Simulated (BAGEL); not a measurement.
# CH5BrSi (SMILES C[SiH2]Br) at HF/STO-3G (density fitting with qzvpp-jkfit)

Aim: the energy change on altering one bond length of CH5BrSi at HF/STO-3G (density fitting with qzvpp-jkfit), from 2 runs. 

Program for the calculation: BAGEL 1.2.2.

6 further runs of the same task are left out: 3 that didn't finish, 3 set aside as unsound or not needed.

### 1 The system as given

CH5BrSi has 8 atoms, charge 0, and is taken as a singlet. As SMILES, `C[SiH2]Br`. The coordinates come from a PBE0-D4/def2-TZVP relaxation.

Bond lengths: C1–Si2 1.858 Å, Si2–Br3 2.229 Å, C1–H4 1.094 Å, C1–H5 1.092 Å, C1–H6 1.092 Å, Si2–H7 1.483 Å, Si2–H8 1.483 Å. Some angles: C1–Si2–Br3 109.7°, C1–Si2–H7 111.7°, C1–Si2–H8 111.7°, Br3–Si2–H7 107.0°, Br3–Si2–H8 107.0°, Si2–C1–H4 109.9°, Si2–C1–H5 110.7°, Si2–C1–H6 110.7°, H7–Si2–H8 109.6°, H4–C1–H5 108.5°.

### 2 A single-point energy at HF/STO-3G (density fitting with qzvpp-jkfit)

The input, input.json:

```json
{ "bagel": [

{
  "title": "molecule",
  "basis": "sto-3g",
  "df_basis": "qzvpp-jkfit",
  "angstrom": "true",
  "geometry": [
    { "atom": "C", "xyz": [   -0.636100,    0.768700,   -0.155100 ] },
    { "atom": "Si", "xyz": [    0.491300,   -0.703900,   -0.042700 ] },
    { "atom": "Br", "xyz": [    1.611200,   -0.645500,    1.883500 ] },
    { "atom": "H", "xyz": [   -1.187100,    0.744000,   -1.099600 ] },
    { "atom": "H", "xyz": [   -0.063700,    1.697300,   -0.112300 ] },
    { "atom": "H", "xyz": [   -1.355900,    0.767500,    0.665700 ] },
    { "atom": "H", "xyz": [    1.499400,   -0.707000,   -1.130400 ] },
    { "atom": "H", "xyz": [   -0.266900,   -1.978200,   -0.065000 ] }
  ]
},
{ "title": "hf" },
{ "title": "print", "file": "orbitals.molden", "orbitals": "true" }

]}
```

On the command line:

```console
$ BAGEL_NUM_THREADS=1 BAGEL input.json > input.out
```

The log of the run:

```text
* using 1 threads per process

  ===============================================================
  ===============================================================

  *** Geometry ***

  { "atom" : "C", "xyz" : [     -1.202055,      1.452632,     -0.293097 ] },
  { "atom" : "Si", "xyz" : [      0.928422,     -1.330178,     -0.080691 ] },
  { "atom" : "Br", "xyz" : [      3.044727,     -1.219818,      3.559299 ] },
  { "atom" : "H", "xyz" : [     -2.243294,      1.405956,     -2.077943 ] },
  { "atom" : "H", "xyz" : [     -0.120376,      3.207432,     -0.212216 ] },
  { "atom" : "H", "xyz" : [     -2.562280,      1.450365,      1.257991 ] },
  { "atom" : "H", "xyz" : [      2.833455,     -1.336036,     -2.136146 ] },
  { "atom" : "H", "xyz" : [     -0.504368,     -3.738256,     -0.122832 ] },

  Number of auxiliary basis functions:      559

  Since a DF basis is specified, we compute 2- and 3-index integrals:
    o Being stored without compression. Storage requirement is 0.006 GB

  Number of basis functions:       37
  Number of electrons      :       60

    * METHOD: MOLECULE                             0.22

  *** RHF ***

  === Nuclear Repulsion ===
   232.7167561413

      * DIIS with orbital gradients will be used.

  === RHF iteration (sto-3g) ===
      0      -2870.60958764          0.00699965           0.04
      1      -2870.64809894          0.00136766           0.03
      2      -2870.64935615          0.00032517           0.04
      3      -2870.64945492          0.00003819           0.03
      4      -2870.64945609          0.00000908           0.04
      5      -2870.64945616          0.00000192           0.04
      6      -2870.64945617          0.00000022           0.03
      7      -2870.64945617          0.00000003           0.03
      8      -2870.64945617          0.00000001           0.04
    * SCF iteration converged.

    * Permanent dipole moment:
           (    0.548501,    -0.069847,     0.825741) a.u.

    * METHOD: HF                                   0.45

    * METHOD: PRINT                                0.00

  ===============================================================
```

It took 0.85 s on 1 thread of Intel Xeon 6975P-C (Granite Rapids), shared host; peak memory 0.085 GiB.

### 3 The distorted shape

The input, input.json:

```json
{ "bagel": [

{
  "title": "molecule",
  "basis": "sto-3g",
  "df_basis": "qzvpp-jkfit",
  "angstrom": true,
  "geometry": [
    { "atom": "C", "xyz": [   -0.938507,    0.769630,    0.171185 ] },
    { "atom": "Si", "xyz": [    0.188893,   -0.702970,    0.283585 ] },
    { "atom": "Br", "xyz": [    1.308793,   -0.644570,    2.209785 ] },
    { "atom": "H", "xyz": [   -1.489507,    0.744930,   -0.773315 ] },
    { "atom": "H", "xyz": [   -0.366107,    1.698230,    0.213985 ] },
    { "atom": "H", "xyz": [   -1.658307,    0.768430,    0.991985 ] },
    { "atom": "H", "xyz": [    1.499400,   -0.707000,   -1.130400 ] },
    { "atom": "H", "xyz": [   -0.569307,   -1.977270,    0.261285 ] }
  ]
},
{
  "title": "hf"
},
{
  "title": "print",
  "file": "orbitals.molden",
  "orbitals": true
}

]}
```

On the command line:

```console
$ BAGEL_NUM_THREADS=1 BAGEL input.json > input.out
```

The log of the run:

```text
* using 1 threads per process

  ===============================================================
  ===============================================================

  *** Geometry ***

  { "atom" : "C", "xyz" : [     -1.773521,      1.454390,      0.323493 ] },
  { "atom" : "Si", "xyz" : [      0.356956,     -1.328421,      0.535898 ] },
  { "atom" : "Br", "xyz" : [      2.473260,     -1.218061,      4.175888 ] },
  { "atom" : "H", "xyz" : [     -2.814760,      1.407714,     -1.461354 ] },
  { "atom" : "H", "xyz" : [     -0.691842,      3.209190,      0.404373 ] },
  { "atom" : "H", "xyz" : [     -3.133746,      1.452122,      1.874580 ] },
  { "atom" : "H", "xyz" : [      2.833455,     -1.336036,     -2.136146 ] },
  { "atom" : "H", "xyz" : [     -1.075834,     -3.736499,      0.493757 ] },

  Number of auxiliary basis functions:      559

  Since a DF basis is specified, we compute 2- and 3-index integrals:
    o Being stored without compression. Storage requirement is 0.006 GB

  Number of basis functions:       37
  Number of electrons      :       60

    * METHOD: MOLECULE                             0.24

  *** RHF ***

  === Nuclear Repulsion ===
   230.7543605149

      * DIIS with orbital gradients will be used.

  === RHF iteration (sto-3g) ===
      0      -2870.51701025          0.00867316           0.04
      1      -2870.56890654          0.00203584           0.03
      2      -2870.57127747          0.00045833           0.03
      3      -2870.57146857          0.00005082           0.03
      4      -2870.57147073          0.00001275           0.03
      5      -2870.57147089          0.00000258           0.03
      6      -2870.57147089          0.00000033           0.03
      7      -2870.57147089          0.00000005           0.03
      8      -2870.57147089          0.00000001           0.03
      9      -2870.57147089          0.00000000           0.03
    * SCF iteration converged.

    * Permanent dipole moment:
           (    0.638504,    -0.078829,     0.701398) a.u.

    * METHOD: HF                                   0.44

    * METHOD: PRINT                                0.00

  ===============================================================
```

Run time: 0.85 s. Hardware: 1 thread of Intel Xeon 6975P-C (Granite Rapids), shared host; peak memory 0.085 GiB.

### 4 What came out

Level: HF/STO-3G (density fitting with qzvpp-jkfit).

| quantity | value |
| --- | --- |
| first shape: total energy | -2870.64946 Eh |
| first shape: dipole moment | 2.53 D |
| first shape: HOMO energy | -8.16 eV |
| first shape: LUMO energy | 9.43 eV |
| first shape: HOMO–LUMO gap | 17.58 eV |
| distorted shape: total energy | -2870.57147 Eh |
| distorted shape: dipole moment | 2.42 D |
| distorted shape: HOMO energy | -7.97 eV |
| distorted shape: LUMO energy | 7.80 eV |
| distorted shape: HOMO–LUMO gap | 15.77 eV |
| energy change with the Si2–H7 bond stretched from 1.483 to 1.928 Å | 2.122 eV |

**Reading.** With the Si2–H7 bond stretched from 1.483 to 1.928 Å the energy rises by 2.12 eV (205 kJ/mol). The first shape isn't relaxed at this level, so the change isn't measured from a minimum. The minimal basis adds a large error of its own.
